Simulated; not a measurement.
# Cd4Se3S: a trial structure relaxed, part 4 of 4

Where does this trial cell of Cd4Se3S go when cell and atoms are let free?

DFT PBE, scalar-relativistic, plane waves, PAW.

## (5) The same system, input altered

The input, input.yaml:

```yaml
crystal:
  lattice:
    - [6.1279353489, 0.0, 0.0]
    - [0.0, 6.1279353489, 0.0]
    - [0.0, 0.0, 6.1279353489]
  atoms:
    - { symbol: Cd, position: [0.2560956189, 0.7439043811, 0.2560956189] }
    - { symbol: Cd, position: [0.2560956189, 0.2560956189, 0.7439043811] }
    - { symbol: Cd, position: [0.7439043811, 0.7439043811, 0.7439043811] }
    - { symbol: Cd, position: [0.7439043811, 0.2560956189, 0.2560956189] }
    - { symbol: Se, position: [0.5, 0.0, 0.0] }
    - { symbol: Se, position: [0.0, 0.0, 0.5] }
    - { symbol: Se, position: [0.0, 0.5, 0.0] }
    - { symbol: S, position: [0.5, 0.5, 0.5] }
basis:
  ecutwfc: 420
kpoints:
  mp_grid: { grid: [6, 6, 6] }
hamiltonian:
  xc: pbe
scf:
  occupations: { method: fixed }
  max_iter: 75
output:
  forces: true
  eigenvalues: true
  stress: true
```

Launch:

```
dft run input.yaml --threads 1 --pin off --max-ram 2560MiB --backend cpu --events-out ev --progress --plain --runs-dir out
```

The program printed, shortened:

```text
Warning: RAYON_NUM_THREADS=1 ignored (pool sized by the plan → 1); use --threads N
[...]
Pseudopotentials: kind: paw
Pseudopotential: Cd, paw, valence charge 20, recommended cutoff 420 eV (normal), Cd.paw
Pseudopotential: Se, paw, valence charge 16, recommended cutoff 420 eV (normal), Se.paw
Pseudopotential: S, paw, valence charge 6, recommended cutoff 420 eV (normal), S.paw
Functional definition: PBE
[...]
Crystal: 8 atoms, lattice volume = 230.114 Å³
[...]
  atom   5  Se    -0.00000000     0.00000000     0.00000000
  atom   6  Se    -0.00000000     0.00000000     0.00000000
  atom   7  Se    -0.00000000     0.00000000     0.00000000
  atom   8  S     -0.00000000     0.00000000    -0.00000000
[...]
--- Stress (GPa, compression-positive) ---
        0.000479       0.000000       0.000000
        0.000000       0.000479      -0.000000
        0.000000      -0.000000       0.000479
  P = ⅓ Tr σ = 0.0005 GPa (0.005 kbar)
--- Band table (eV; the first three rows and the last of 20) ---
[...]
```

Wall time 29 s (1 thread of AMD EPYC 7R43 (Zen 3), shared host); peak memory 0.63 GiB.

## (6) A look at that input

The program finished normally. Convergence says nothing about whether the input makes sense.

Fixed occupations are right only where a gap separates filled from empty bands at every k-point. This system has one (0.60 eV on the mesh), so they are sound here.

The occupations need no remedy; a run with other occupations serves as a check.

| run | ending | energy change | pressure (GPa) | gap (eV) | force (eV/Å) | cycles | time |
| --- | --- | --- | --- | --- | --- | --- | --- |
| step 4 | converged | 0 | 0.0 | 0.60 | 0.00 | - | 2.5 min |
| altered | converged | 0.0 meV/atom (σ→0) | 0.0 | 0.60 | 0.00 | 7 | 29 s |

The changed input (smearing) leaves the energy the same to the digits printed.

## (7) Outcome

What follows sums up all 4 parts. Changes of volume or cell count from the first structure of part 1.

```
                              quantity                                                                      value
symmetry at the end (tolerance 0.02 Å)                                                space group P-43m (No. 215)
                     conventional cell  a = 6.128 Å, b = 6.128 Å, c = 6.128 Å, α = 90.00°, β = 90.00°, γ = 90.00°
                                volume                                                              28.76 Å³/atom
              energy over the elements                                                              -0.63 eV/atom
                       gap on the mesh                                                                    0.60 eV
```

What this shows: The space group P-43m (No. 215) is kept, and the volume per atom grows by 12.6 % from the first guess. A negative formation energy is needed for stability but isn't enough; other structures and compounds were not set against it here. No finished test with a distortion of lower symmetry is shown, so the end may be a saddle point.
